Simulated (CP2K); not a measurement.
**PM3 run of CH3AlBFSe (SMILES FB1[CH2][AlH][Se]1)**

Aim: the energy difference between two shapes of CH3AlBFSe at PM3, from 2 runs. 

The calculation is run with CP2K 2026.2.

3 further runs of the same task are left out: 2 that didn't finish, 1 set aside as unsound or not needed.

## Step 1: The system as given

The species is CH3AlBFSe (8 atoms), meant as a singlet with charge 0. As SMILES, `FB1[CH2][AlH][Se]1`. Geometry: a GFN2-xTB relaxation, a rough one for these elements and not checked as a minimum.

Bond lengths: F1–B2 1.316 Å, B2–C3 1.606 Å, C3–Al4 1.988 Å, B2–Se5 1.946 Å, Al4–Se5 2.354 Å, C3–H6 1.098 Å, C3–H7 1.098 Å, Al4–H8 1.530 Å. Some angles: F1–B2–C3 123.8°, F1–B2–Se5 120.4°, C3–B2–Se5 115.7°, B2–C3–Al4 86.9°, C3–Al4–Se5 87.4°, B2–Se5–Al4 69.9°, B2–C3–H6 111.9°, B2–C3–H7 111.8°, Al4–C3–H6 120.6°, Al4–C3–H7 120.3°.

## Step 2: Energy and gradient at PM3

qs.inp

```
&GLOBAL
  PROJECT_NAME qs
  RUN_TYPE ENERGY_FORCE
  PRINT_LEVEL MEDIUM
&END GLOBAL

&FORCE_EVAL
  METHOD QS
  &DFT
    CHARGE 0
    MULTIPLICITY 1
    &QS
      METHOD PM3
      EPS_DEFAULT 1.0E-10
      &SE
        &COULOMB
          CUTOFF [angstrom] 50
          RC_RANGE [angstrom] 0
        &END COULOMB
        &EXCHANGE
          CUTOFF [angstrom] 50
          RC_RANGE [angstrom] 0
        &END EXCHANGE
      &END SE
    &END QS
    &POISSON
      PERIODIC NONE
      POISSON_SOLVER ANALYTIC
    &END POISSON
    &SCF
      SCF_GUESS ATOMIC
      EPS_SCF 1.0E-06
      MAX_SCF 80
      &DIAGONALIZATION
        ALGORITHM STANDARD
      &END DIAGONALIZATION
      &MIXING
        METHOD DIRECT_P_MIXING
        ALPHA 0.4
      &END MIXING
    &END SCF
    # extra output
    &PRINT
      &MOMENTS
        PERIODIC F
        REFERENCE COM
        MAX_MOMENT 1
      &END MOMENTS
      &MO ON
        ENERGIES T
        OCCUPATION_NUMBERS T
        NDIGITS 6
        &EACH
          QS_SCF 0
        &END EACH
        ADD_LAST NUMERIC
      &END MO
      &HIRSHFELD OFF
      &END HIRSHFELD
    &END PRINT
  &END DFT
  # atoms, cell and kinds
  &SUBSYS
    &CELL
      ABC [angstrom] 10.9 12.6 11.1
      PERIODIC NONE
    &END CELL
    &COORD
      UNIT bohr
      F     -2.7231709     3.6595491     0.2477998
      B     -1.5751056     1.5059227    -0.2293561
      C      1.0126664     0.6411274     1.0977419
      Al     0.7660383    -2.5070619    -0.9373986
      Se    -2.9929293    -0.8635670    -2.6583911
      H      0.8395108     0.5805617     3.1637795
      H      2.5471429     1.9936611     0.7519598
      H      2.1258474    -5.0101931    -1.4361541
    &END COORD
    &TOPOLOGY
      &CENTER_COORDINATES
      &END CENTER_COORDINATES
    &END TOPOLOGY
  &END SUBSYS
  # extra output
  &PRINT
    &FORCES ON
    &END FORCES
  &END PRINT
&END FORCE_EVAL
```

The run is started by

```sh
$ OMP_NUM_THREADS=1 cp2k.psmp qs.inp > qs.out
```

Output:

```text
CP2K| version string:                                       CP2K version 2026.2
[...]
 GLOBAL| Method name                                                        CP2K
[...]
 GLOBAL| Run type                                                   ENERGY_FORCE
[...]
                             - Atoms:                                          8
[...]
                             - Spherical basis functions:                     23
[...]
 Number of electrons:                                                         26
[...]
     1 P_Mix/Diag. 0.40E+00    0.0     0.85391976       -29.0883028961 -2.91E+01
[...]
    22 DIIS/Diag.  0.14E-06    0.0     0.00000067       -33.3709526722 -6.83E-12
  *** SCF run converged in    22 steps ***
  Core-core repulsion energy [eV]:                           1371.62730613963367
  Core Hamiltonian energy [eV]:                             -1496.03864164257698
  Two-electron integral energy [eV]:                        -1567.31693463712122
  Electronic energy [eV]:                                   -2279.69710896113747
  Total energy [eV]:                                         -908.06980282150380
  Atomic reference energy [eV]:                               906.41035621631625
  Heat of formation [kcal/mol]:                               -38.26775084535588
[...]
 SE_DIPOLE| Moment [Debye]         -1.76397613       0.30692700      -1.06832750
 SE_DIPOLE| Derivative [a.u.]       0.00000000       0.00000000       0.00000000
 ENERGY| Total FORCE_EVAL ( QS ) energy [hartree]            -33.370952672174816
 FORCES| Atomic forces [hartree/bohr]
 FORCES|   Atom     x               y               z               |f|
 FORCES|      1 -1.99942954E-03  8.04681999E-03  3.33781702E-03   8.93812357E-03
 FORCES|      2  1.52554706E-02  7.04229435E-03  1.51221338E-02   2.26053583E-02
 FORCES|      3 -2.03317012E-02 -8.91773648E-03 -1.99137020E-02   2.98238097E-02
 FORCES|      4  1.85631841E-02  7.93194731E-03  1.79744842E-02   2.70294224E-02
 FORCES|      5 -9.67438877E-03  9.09438213E-04 -6.48931760E-03   1.16846959E-02
 FORCES|      6 -2.44488788E-03 -7.07971364E-03 -7.21629411E-03   1.04007078E-02
 FORCES|      7 -3.51992927E-03 -7.85980204E-03 -5.73161680E-03   1.03449418E-02
 FORCES|      8  4.15168196E-03 -7.32477022E-05  2.91649548E-03   5.07422646E-03
 FORCES| Sum    -2.91433544E-16 -4.02455846E-16  3.64291930E-16
 FORCES| Total atomic force                                       6.16127283E-16
[...]
```

It took 0.95 s on 1 thread of Intel Xeon at 2.60GHz (Ice Lake), shared host; peak memory 0.19 GiB.

## Step 3: The distorted shape, same level

molecule.inp

```
&GLOBAL
 PROJECT molecule
 RUN_TYPE ENERGY_FORCE
 PRINT_LEVEL MEDIUM
&END
&FORCE_EVAL
 METHOD Quickstep
 &DFT
  &QS
   METHOD PM3
   EPS_DEFAULT 1.0E-10
   &SE
    &COULOMB
     CUTOFF [angstrom] 50
     RC_RANGE [angstrom] 0
    &END
    &EXCHANGE
     CUTOFF [angstrom] 50
     RC_RANGE [angstrom] 0
    &END
   &END
  &END
  &POISSON
   PERIODIC NONE
   POISSON_SOLVER ANALYTIC
  &END
  &SCF
   SCF_GUESS ATOMIC
   EPS_SCF 1.0E-06
   MAX_SCF 80
   &DIAGONALIZATION
    ALGORITHM STANDARD
   &END
   &MIXING
    METHOD DIRECT_P_MIXING
    ALPHA 0.4
   &END
  &END
  &PRINT
   &MOMENTS
    PERIODIC F
    REFERENCE COM
    MAX_MOMENT 1
   &END
   &MO ON
    ENERGIES T
    OCCUPATION_NUMBERS T
    NDIGITS 6
    &EACH
     QS_SCF 0
    &END
    ADD_LAST NUMERIC
   &END
   &HIRSHFELD OFF
   &END
  &END
 &END
 &SUBSYS
  &CELL
   ABC 10.9 12.6 11.1
   PERIODIC NONE
  &END
  &COORD
   UNIT bohr
   F     -2.7231709     3.6595491     0.2477998
   B     -1.7168899     1.2689700    -0.4722633
   C      1.0126664     0.6411274     1.0977419
   Al     0.7660383    -2.5070619    -0.9373986
   Se    -2.9929293    -0.8635670    -2.6583911
   H      0.8395108     0.5805617     3.1637795
   H      2.5471429     1.9936611     0.7519598
   H      2.1258474    -5.0101931    -1.4361541
  &END
  &TOPOLOGY
   &CENTER_COORDINATES
   &END
  &END
 &END
 &PRINT
  &FORCES ON
  &END
 &END
&END
```

The run is started by

```sh
$ OMP_NUM_THREADS=1 cp2k.psmp -i molecule.inp -o molecule.out
```

Output:

```text
CP2K| version string:                                       CP2K version 2026.2
[...]
 GLOBAL| Method name                                                        CP2K
[...]
 GLOBAL| Run type                                                   ENERGY_FORCE
[...]
                             - Atoms:                                          8
[...]
                             - Spherical basis functions:                     23
[...]
 Number of electrons:                                                         26
[...]
     1 P_Mix/Diag. 0.40E+00    0.0     0.84901022       -29.1554340900 -2.92E+01
[...]
    24 DIIS/Diag.  0.83E-07    0.0     0.00000079       -33.3368678584 -3.62E-13
  *** SCF run converged in    24 steps ***
  Core-core repulsion energy [eV]:                           1367.21005074179902
  Core Hamiltonian energy [eV]:                             -1494.54843456230333
  Two-electron integral energy [eV]:                        -1559.60784809928896
  Electronic energy [eV]:                                   -2274.35235861194769
  Total energy [eV]:                                         -907.14230787014890
  Atomic reference energy [eV]:                               906.41035621631625
  Heat of formation [kcal/mol]:                               -16.87920746118046
[...]
 SE_DIPOLE| Moment [Debye]         -2.08252888       1.42358281      -0.63131204
 SE_DIPOLE| Derivative [a.u.]       0.00000000       0.00000000       0.00000000
 ENERGY| Total FORCE_EVAL ( QS ) energy [hartree]            -33.336867858397440
 FORCES| Atomic forces [hartree/bohr]
 FORCES|   Atom     x               y               z               |f|
 FORCES|      1  2.04272673E-02 -6.53631697E-02 -2.48108864E-02   7.28367853E-02
 FORCES|      2  3.05811606E-02  1.32636558E-01  1.01422672E-01   1.69747525E-01
 FORCES|      3 -3.21512237E-02 -2.05959225E-02 -3.53896496E-02   5.20607386E-02
 FORCES|      4  2.88284766E-02 -2.64003306E-03  1.90557386E-02   3.46579285E-02
 FORCES|      5 -3.58226667E-02 -3.38903482E-02 -4.60069715E-02   6.74422759E-02
 FORCES|      6 -7.27309026E-03 -4.81641709E-03 -9.55207507E-03   1.29359133E-02
 FORCES|      7 -8.47626821E-03 -5.77574687E-03 -7.76236926E-03   1.28631548E-02
 FORCES|      8  3.88634448E-03  4.45079821E-04  3.04354075E-03   4.95630000E-03
 FORCES| Sum     4.71844785E-16 -3.88578059E-16  3.81639165E-16
 FORCES| Total atomic force                                       7.20610062E-16
[...]
```

Run time: 0.91 s. Hardware: 1 thread of Intel Xeon at 2.60GHz (Ice Lake), shared host; peak memory 0.19 GiB.

## Step 4: What came out

At PM3:

| quantity | value |
| --- | --- |
| first shape: total energy | -33.37095 Eh |
| first shape: dipole moment | 2.08 D |
| first shape: HOMO energy | -10.04 eV |
| first shape: heat of formation at this unrelaxed shape | -38.3 kcal/mol |
| first shape: largest force on an atom | 1.534 eV/Å |
| distorted shape: total energy | -33.33687 Eh |
| distorted shape: dipole moment | 2.60 D |
| distorted shape: HOMO energy | -10.40 eV |
| distorted shape: heat of formation at this unrelaxed shape | -16.9 kcal/mol |
| distorted shape: largest force on an atom | 8.729 eV/Å |
| energy change with the atoms displaced | 0.927 eV |

With the atoms displaced the energy rises by 0.93 eV (21.4 kcal/mol). The first shape isn't relaxed at this level, so the change isn't measured from a minimum. The largest force (first shape) is 1.53 eV/Å: the shape isn't a stationary point for this species at this level.
